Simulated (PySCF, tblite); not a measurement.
**C₄H₆BNSi: geometry, infrared bands and NMR shifts**

Wanted: the infrared bands and NMR shifts of C₄H₆BNSi (`CB(C#N)C#C[SiH3]`), by calculation.

The runs use tblite 0.8.0 and PySCF 2.14.0, with density-fitted response routines of our own; the level of theory stands in each step. All values are computed, except where a source is named. Atoms are numbered from 0 throughout.

**1. The molecule as given**

13 atoms, charge 0, multiplicity 1; geometry from: force field or distance geometry start.

Bonds of the start (Å): C0–B1 1.59, B1–C2 1.52, C2–N3 1.17, B1–C4 1.54, C4–C5 1.20, C5–Si6 1.82, C0–H7 1.12, C0–H8 1.11, C0–H9 1.10, Si6–H10 1.47, Si6–H11 1.47, Si6–H12 1.47.

**2. Relaxing the molecule with GFN2-xTB**

What the job is given:

```
{"job": {"kind": "relax", "xc": "GFN2-xTB", "basis": "xTB"}, "charge": 0, "multiplicity": 1}
C     -2.395800    -0.613900     0.035300
B     -1.302800     0.507500    -0.219400
C     -1.706800     1.917600    -0.617600
N     -2.032100     2.998000    -0.939500
C      0.189400     0.168500    -0.030800
C      1.353800    -0.092600     0.094000
Si     3.119400    -0.484000     0.296000
H     -3.078300    -0.279500     0.854100
H     -2.985700    -0.765400    -0.892600
H     -1.931300    -1.571800     0.329400
H      3.276000    -1.456900     1.393100
H      3.633000    -1.069800    -0.946700
H      3.856900     0.742700     0.626900
```

Run with:

```console
OMP_NUM_THREADS=1 python probes_run.py task.json out
```

This one command runs all jobs of the session in turn.

What it wrote:

```text
step      E/eV     max force
  0    -472.99691    2.846
  1    -472.81459    9.132
  2    -473.09507    1.308
  3    -473.06952    3.257
  4    -473.11637    0.213
  5    -473.11987    0.146
  6    -473.12379    0.143
  7    -473.12446    0.106
  8    -473.12586    0.081
  9    -473.12633    0.067
 10    -473.12674    0.043
 11    -473.12695    0.045
 12    -473.12720    0.042
 13    -473.12746    0.055
 14    -473.12770    0.047
 15    -473.12786    0.031
 16    -473.12797    0.034
 17    -473.12807    0.032
 18    -473.12818    0.037
 19    -473.12827    0.027
 20    -473.12834    0.031
 21    -473.12843    0.031
 22    -473.12855    0.035
 23    -473.12866    0.032
 24    -473.12874    0.021
 25    -473.12879    0.020
 26    -473.12885    0.021
 27    -473.12888    0.019
 28    -473.12891    0.010
```

Relaxation path: (the energy doesn't fall at every step)

```
step  energy from step 0 (eV)  largest force (eV/Å)
   0                   0.0000                2.8460
   1                   0.1823                9.1317
   2                  -0.0982                1.3076
   3                  -0.0726                3.2568
   4                  -0.1195                0.2133
   5                  -0.1230                0.1461
   6                  -0.1269                0.1426
   7                  -0.1275                0.1059
   8                  -0.1289                0.0812
   9                  -0.1294                0.0673
  10                  -0.1298                0.0431
  11                  -0.1300                0.0450
  12                  -0.1303                0.0419
  13                  -0.1305                0.0550
  14                  -0.1308                0.0467
  15                  -0.1309                0.0311
  16                  -0.1311                0.0340
  17                  -0.1312                0.0316
  18                  -0.1313                0.0365
  19                  -0.1314                0.0267
  20                  -0.1314                0.0313
  21                  -0.1315                0.0308
  22                  -0.1316                0.0350
  23                  -0.1318                0.0320
  24                  -0.1318                0.0206
  25                  -0.1319                0.0196
  26                  -0.1319                0.0214
  27                  -0.1320                0.0187
  28                  -0.1320                0.0097
```

Distances of close pairs at the start and the end, largest changes first:

```csv
bond,before (Å),after (Å),change (Å)
B1–C4,1.542,1.500,-0.042
C5–Si6,1.820,1.851,+0.031
C0–H7,1.117,1.090,-0.027
C2–N3,1.173,1.149,-0.025
C0–H8,1.110,1.090,-0.019
C0–H9,1.104,1.087,-0.018
C4–C5,1.200,1.216,+0.016
C0–B1,1.587,1.575,-0.012
```

The final coordinates are the input of the step that follows.

**3. Vibrational analysis with GFN2-xTB**

What the job is given:

```
{"job": {"kind": "ir", "xc": "GFN2-xTB", "basis": "xTB"}, "charge": 0, "multiplicity": 1}
C     -2.392292    -0.606726     0.036220
B     -1.278342     0.479434    -0.206211
C     -1.694154     1.889077    -0.615199
N     -2.014529     2.948386    -0.922697
C      0.183687     0.186327    -0.046657
C      1.364798    -0.065926     0.090972
Si     3.156170    -0.477739     0.305143
H     -3.084609    -0.277174     0.811635
H     -2.996672    -0.741630    -0.861364
H     -1.995871    -1.576179     0.326245
H      3.254526    -1.450168     1.396431
H      3.610208    -1.058171    -0.960293
H      3.882691     0.750975     0.628046
```

What it wrote:

```text
mode    cm-1     km/mol
  1     -16.3      0.09
  2      18.8      2.66
  3      57.1      2.31
  4      86.9      0.18
  5     137.6      4.98
  6     196.1      0.44
  7     199.4     11.24
  8     293.7      3.45
  9     371.1      1.48
 10     429.0      0.63
 11     477.7      6.10
 12     526.5     13.18
 13     532.4     74.08
 14     540.6     79.65
 15     739.3     19.34
 16     774.2    176.74
 17     781.4    228.44
 18     787.4    478.84
 19     794.3    163.42
 20     875.5      2.98
 21    1113.5    102.24
 22    1191.8    275.70
 23    1373.3     25.59
 24    1469.8      1.86
 25    1475.9      4.75
 26    2221.0      7.43
 27    2252.2    397.64
 28    2258.8    351.77
 29    2269.8    191.53
 30    2341.7     35.35
 31    2993.3     17.08
 32    3010.8     11.55
 33    3046.6     27.79
```

Which atoms move in the most intense modes:

```csv
cm⁻¹,km/mol,atoms
774,176.7,"H11 59 %, H12 24 %, H10 13 %"
781,228.4,"H10 40 %, H12 28 %, H11 20 %"
787,478.8,"H10 35 %, H12 33 %, Si6 12 %, H11 11 %"
794,163.4,"H8 27 %, H7 26 %, B1 19 %, C0 16 %"
1192,275.7,"B1 66 %, C5 14 %"
2252,397.6,"H10 78 %, H11 15 %"
2259,351.8,"H11 71 %, H12 17 %"
2270,191.5,"H12 77 %, H11 11 %, H10 10 %"
```

**4. NMR shieldings: PBE0/pcSseg-1**

Same as in step 3 but for these lines:

```diff
@@ -1,2 +1,2 @@
-{"job": {"kind": "ir", "xc": "GFN2-xTB", "basis": "xTB"}, "charge": 0, "multiplicity": 1}
+{"job": {"kind": "nmr", "xc": "PBE0", "basis": "pcSseg-1"}, "charge": 0, "multiplicity": 1}
 C     -2.392292    -0.606726     0.036220
```

Method: GIAO PBE0/pcSseg-1 NMR shielding, non-relativistic, gas phase.

What it wrote:

```text
coarse grid: 11840 points
cycle   1  E = -524.5292774976  dE =  6.183e-01  |g| = 4.578e-01  |ddm| = 3.345e+00
cycle   2  E = -524.4705653616  dE =  5.871e-02  |g| = 6.975e-01  |ddm| = 9.334e-01
cycle   3  E = -524.5742671794  dE = -1.037e-01  |g| = 2.076e-01  |ddm| = 5.072e-01
cycle   4  E = -524.5834726341  dE = -9.205e-03  |g| = 4.765e-02  |ddm| = 1.532e-01
cycle   5  E = -524.5837835089  dE = -3.109e-04  |g| = 3.141e-02  |ddm| = 4.943e-02
cycle   6  E = -524.5840238847  dE = -2.404e-04  |g| = 5.586e-03  |ddm| = 2.261e-02
cycle   7  E = -524.5840328091  dE = -8.924e-06  |g| = 8.350e-04  |ddm| = 5.472e-03
final grid: 111192 points
cycle   8  E = -524.6227536462  dE = -2.249e-05  |g| = 5.478e-03  |ddm| = 3.172e-02
cycle   9  E = -524.6227506946  dE =  2.952e-06  |g| = 6.629e-03  |ddm| = 1.012e-02
cycle  10  E = -524.6227598135  dE = -9.119e-06  |g| = 2.394e-03  |ddm| = 5.155e-03
cycle  11  E = -524.6227611494  dE = -1.336e-06  |g| = 3.078e-04  |ddm| = 1.614e-03
cycle  12  E = -524.6227611716  dE = -2.218e-08  |g| = 6.918e-05  |ddm| = 2.700e-04
cycle  13  E = -524.6227611722  dE = -6.313e-10  |g| = 5.100e-05  |ddm| = 7.834e-05
cycle  14  E = -524.6227611728  dE = -6.277e-10  |g| = 9.246e-06  |ddm| = 3.767e-05
converged SCF energy = -524.6227611728

GIAO shielding tensors (ppm)
atom      isotropic    diamagn.    paramagn.     s11        s22        s33       span
  0 C      168.517     252.445     -83.928    132.833    186.099    186.618     53.785
  1 B       49.947     192.395    -142.448    -32.878     54.703    128.016    160.893
  2 C       56.331     260.849    -204.518    -62.738    -60.707    292.437    355.175
  3 N     -112.717     337.622    -450.339   -291.859   -232.565    186.272    478.131
  4 C       58.942     261.517    -202.575    -47.695    -45.700    270.219    317.914
  5 C       40.945     265.410    -224.465    -32.254      7.273    147.815    180.069
  6 Si     446.720     881.967    -435.247    437.090    445.938    457.133     20.043
  7 H       30.666      27.820       2.846     27.059     28.734     36.207      9.148
  8 H       30.667      27.799       2.868     27.060     28.727     36.213      9.154
  9 H       30.119      31.587      -1.468     26.395     29.818     34.145      7.750
 10 H       27.290      28.893      -1.603     23.897     25.886     32.087      8.190
 11 H       27.279      28.762      -1.483     24.151     25.747     31.939      7.788
 12 H       27.310      28.629      -1.319     23.864     25.807     32.259      8.394
```

Wall time 62 s (1 thread of Intel Xeon at 2.50GHz, shared host); peak memory 0.71 GiB.

Shifts follow as δ = σ(reference) − σ, with reference shieldings (ppm) from runs at the same level and on the same kind of geometry: 1H TMS 31.72, 13C TMS 186.9, 29Si TMS 349.2, 15N NH3 267.7, 11B BF3·OEt2 100.1. The references are single molecules in the gas phase, so shifts against H2O, NH3, PH3, H3PO4 or CFCl3 are not on the usual liquid scales and can be off by tens of ppm. Atoms listed in one row are averaged.

| atoms | environment | σ (ppm) | δ (ppm) | δ scaled to CDCl3 |
| --- | --- | --- | --- | --- |
| C5 | alkyne carbon | 40.9 | 146.0 | 140.6 |
| C2 | nitrile carbon | 56.3 | 130.6 | 125.5 |
| C4 | alkyne carbon | 58.9 | 128.0 | 123.0 |
| C0 | methyl carbon bonded to B | 168.5 | 18.4 | 16.1 |
| H10, H11, H12 | hydrogen on a silicon bonded to C | 27.29 | 4.42 | – |
| H7, H8, H9 | hydrogen on a methyl carbon bonded to B | 30.48 | 1.23 | 1.27 |
| B1 | boron bonded to 3 C | 49.9 | 50.1 | – |
| N3 | nitrile nitrogen | -112.7 | 380.4 | – |
| Si6 | silicon bonded to C, 3 H | 446.7 | -97.6 | – |

The scaled column applies a straight-line fit of computed shieldings to shifts measured in CDCl3 (root-mean-square error 0.16 ppm for H, 1.9 ppm for C).

The run also stored atomic charges by several schemes (e):

```csv
atoms,Mulliken,IAO,Hirshfeld,ESP fit
C0,-0.51,-0.57,-0.18,-0.69
B1,0.53,0.24,0.22,0.67
C2,-0.08,0.04,0.01,0.11
N3,-0.22,-0.19,-0.19,-0.37
C4,-0.14,-0.11,-0.10,-0.37
C5,-0.34,-0.26,-0.11,-0.09
Si6,0.53,0.64,0.36,0.43
```

Mayer bond orders: C0–B1 1.04, B1–C2 0.92, C2–N3 2.89, B1–C4 1.07, C4–C5 2.44, C5–Si6 0.95.

**5. Results**

| quantity | value |
| --- | --- |
| strongest single infrared mode (GFN2-xTB) | 787 cm⁻¹, 479 km/mol |
| zero-point energy (GFN2-xTB) | 50.9 kcal/mol |
| 13C shifts against TMS (PBE0/pcSseg-1) | 146.0, 130.6, 128.0, 18.4 ppm |
| 1H shifts against TMS (PBE0/pcSseg-1, means over atoms taken as alike) | 4.42, 1.23 ppm |
| 11B shifts against BF3·OEt2 (PBE0/pcSseg-1) | 50.1 ppm |
| 15N shifts against NH3 (PBE0/pcSseg-1) | 380.4 ppm |
| 29Si shifts against TMS (PBE0/pcSseg-1) | -97.6 ppm |

**Reading.** Over 28 steps the energy fell by 0.132 eV; of the close pairs, B1–C4 changed most, 1.542 to 1.500 Å. The lowest mode is slightly imaginary (16i cm⁻¹), a soft motion within the noise of the Hessian, so the minimum is not strictly shown. The strongest single mode, at 787 cm⁻¹, is carried by H10, H12, Si6, H11. Unscaled tight-binding wavenumbers are off by several per cent, some by more. Its intensities can rank the bands wrongly. At PBE0/pcSseg-1: The largest span, 478 ppm, is at N3, where the paramagnetic term is -450 ppm.
